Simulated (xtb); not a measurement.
# Si2H6SeO (SMILES [SiH3]O[SiH2][SeH]): GFN2-xTB

Wanted: a geometry optimisation of Si2H6SeO. 

The calculation is run with xtb 6.7.1.

## Step 1: The structure to begin with

Si2H6SeO: 10 atoms, total charge 0, spin state singlet. SMILES: `[SiH3]O[SiH2][SeH]`. The shape comes from GFN2-xTB, which is rough for such elements, and wasn't checked as a minimum. This is one conformer, not always the lowest. The run starts from this shape.

Bond lengths: Si1–O2 1.630 Å, O2–Si3 1.609 Å, Si3–Se4 2.284 Å, Si1–H5 1.459 Å, Si1–H6 1.461 Å, Si1–H7 1.459 Å, Si3–H8 1.453 Å, Si3–H9 1.454 Å, Se4–H10 1.436 Å. Some angles: Si1–O2–Si3 155.0°, O2–Si3–Se4 109.6°, O2–Si1–H5 103.1°, O2–Si1–H6 108.2°, O2–Si1–H7 105.8°, O2–Si3–H8 110.4°, O2–Si3–H9 104.6°, Se4–Si3–H8 105.1°, Se4–Si3–H9 110.2°, Si3–Se4–H10 96.4°.

## Step 2: A geometry optimisation at GFN2-xTB

The input, coord:

```
$coord
      0.744363120490      3.196339458976      0.595962927923  si
     -0.950192089984      0.771423998595     -0.262653034062  o
     -1.796883880123     -2.148788679051     -0.231283580393  si
      1.700035416236     -4.669645534779     -0.026720727402  se
      0.868064592608      4.718287085227     -1.699430703876  h
      3.223646001477      2.278404993939      1.394107653920  h
     -0.640825026122      4.384863807798      2.662983157561  h
     -3.217258727175     -2.709470420227      2.051562269939  h
     -3.094218659201     -2.517493143226     -2.625679963861  h
      3.163250354534     -3.303883772728     -1.858847999749  h
$end
```

Run with:

```
xtb coord --gfn 2 -c 0 -o vtight -P 1 > out.txt
```

Standard output:

```text
* xtb version 6.7.1
[...]
          :  # basis functions                  40          :
[...]
          :  # electrons                        26          :
[...]
          :  Hamiltonian                  GFN2-xTB          :
[...]
          :  net charge                          0          :
          :  unpaired electrons                  0          :
[...]
   *** convergence criteria satisfied after 13 iterations ***
[...]
   *** GEOMETRY OPTIMIZATION CONVERGED AFTER 31 ITERATIONS ***
[...]
   *** convergence criteria satisfied after 3 iterations ***
[...]
         ::                     SUMMARY                     ::
         :::::::::::::::::::::::::::::::::::::::::::::::::::::
         :: total energy             -13.896126668186 Eh    ::
         :: gradient norm              0.000054250947 Eh/a0 ::
         :: HOMO-LUMO gap              4.372970957379 eV    ::
         ::.................................................::
         :: SCC energy               -13.985259033504 Eh    ::
         :: -> isotropic ES            0.053722169947 Eh    ::
         :: -> anisotropic ES          0.000255808090 Eh    ::
         :: -> anisotropic XC         -0.000132331435 Eh    ::
         :: -> dispersion             -0.007224258939 Eh    ::
         :: repulsion energy           0.089132365318 Eh    ::
         :: add. restraining           0.000000000000 Eh    ::
         :: total charge              -0.000000000000 e     ::
         :::::::::::::::::::::::::::::::::::::::::::::::::::::
[...]
        13        2.0000           -0.3784130             -10.2971 (HOMO)
        14                         -0.2177093              -5.9242 (LUMO)
[...]
     #   Z          covCN         q      C6AA      α(0)
     1  14 si       3.593     0.522    97.668    18.988
     2   8 o        1.540    -0.447    21.868     6.308
     3  14 si       3.550     0.559    97.598    19.030
     4  34 se       1.799    -0.409   249.813    27.542
     5   1 h        0.920    -0.083     4.990     3.494
     6   1 h        0.919    -0.086     5.089     3.528
     7   1 h        0.919    -0.085     5.061     3.518
     8   1 h        0.921    -0.068     4.551     3.336
     9   1 h        0.921    -0.056     4.240     3.220
    10   1 h        0.926     0.152     1.378     1.836
[...]
     #   Z sym  total        # sym  WBO       # sym  WBO       # sym  WBO
 ---------------------------------------------------------------------------
     1  14 si   3.775 --     2 o    1.038     7 h    0.895     6 h    0.895
                             5 h    0.894
     2   8 o    2.348 --     3 si   1.150     1 si   1.038
     3  14 si   3.882 --     2 o    1.150     4 se   0.929     8 h    0.870
                             9 h    0.870
     4  34 se   2.024 --    10 h    0.957     3 si   0.929
     5   1 h    0.993 --     1 si   0.894
     6   1 h    0.993 --     1 si   0.895
     7   1 h    0.993 --     1 si   0.895
     8   1 h    0.995 --     3 si   0.870
     9   1 h    0.997 --     3 si   0.870
    10   1 h    0.977 --     4 se   0.957
 ---------------------------------------------------------------------------
[...]
molecular dipole:
                 x           y           z       tot (Debye)
 q only:       -0.296       0.914      -0.160
   full:       -0.579       1.060      -0.149       3.092
molecular quadrupole (traceless):
[...]
          | TOTAL ENERGY              -13.896126668186 Eh   |
          | GRADIENT NORM               0.000054250947 Eh/α |
          | HOMO-LUMO GAP               4.372970957379 eV   |
           -------------------------------------------------
[...]
```

Standard error:

```text
normal termination of xtb
```

It took 0.15 s on 1 thread of Intel Xeon 6975P-C (Granite Rapids), shared host.

Steps, from the record of the run:

```csv
step,energy from the first frame kept (eV)
0,0.0000
2,-0.0001
4,-0.0002
6,-0.0003
8,-0.0003
10,-0.0003
12,-0.0004
14,-0.0004
16,-0.0004
18,-0.0004
20,-0.0005
22,-0.0005
24,-0.0005
26,-0.0005
28,-0.0005
30,-0.0005
```

After the run. Bond lengths: Si1–O2 1.629 Å, O2–Si3 1.609 Å, Si3–Se4 2.284 Å, Si1–H5 1.459 Å, Si1–H6 1.462 Å, Si1–H7 1.459 Å, Si3–H8 1.454 Å, Si3–H9 1.455 Å, Se4–H10 1.434 Å. Some angles: Si1–O2–Si3 155.8°, O2–Si3–Se4 109.5°, O2–Si1–H5 103.1°, O2–Si1–H6 108.0°, O2–Si1–H7 106.0°, O2–Si3–H8 110.3°, O2–Si3–H9 104.7°, Se4–Si3–H8 105.3°, Se4–Si3–H9 110.2°, Si3–Se4–H10 96.4°.

## Step 3: What came out

Level: GFN2-xTB.

| quantity | value |
| --- | --- |
| total energy at the end | -13.89613 Eh |
| dipole moment | 3.09 D |
| HOMO energy | -10.30 eV |
| LUMO energy | -5.92 eV |
| HOMO–LUMO gap | 4.37 eV |
| dispersion energy | -18.97 kJ/mol |
| mean polarisability (D4 model) | 90.8 bohr³ |

**Reading.** At the final geometry: Bond lengths: Si1–O2 1.629 Å, O2–Si3 1.609 Å, Si3–Se4 2.284 Å, Si1–H5 1.459 Å, Si1–H6 1.462 Å, Si1–H7 1.459 Å, Si3–H8 1.454 Å, Si3–H9 1.455 Å, Se4–H10 1.434 Å. Some angles: Si1–O2–Si3 155.8°, O2–Si3–Se4 109.5°, O2–Si1–H5 103.1°, O2–Si1–H6 108.0°, O2–Si1–H7 106.0°, O2–Si3–H8 110.3°, O2–Si3–H9 104.7°, Se4–Si3–H8 105.3°, Se4–Si3–H9 110.2°, Si3–Se4–H10 96.4°. The optimisation took 31 steps and changed the energy by -0.001 eV.
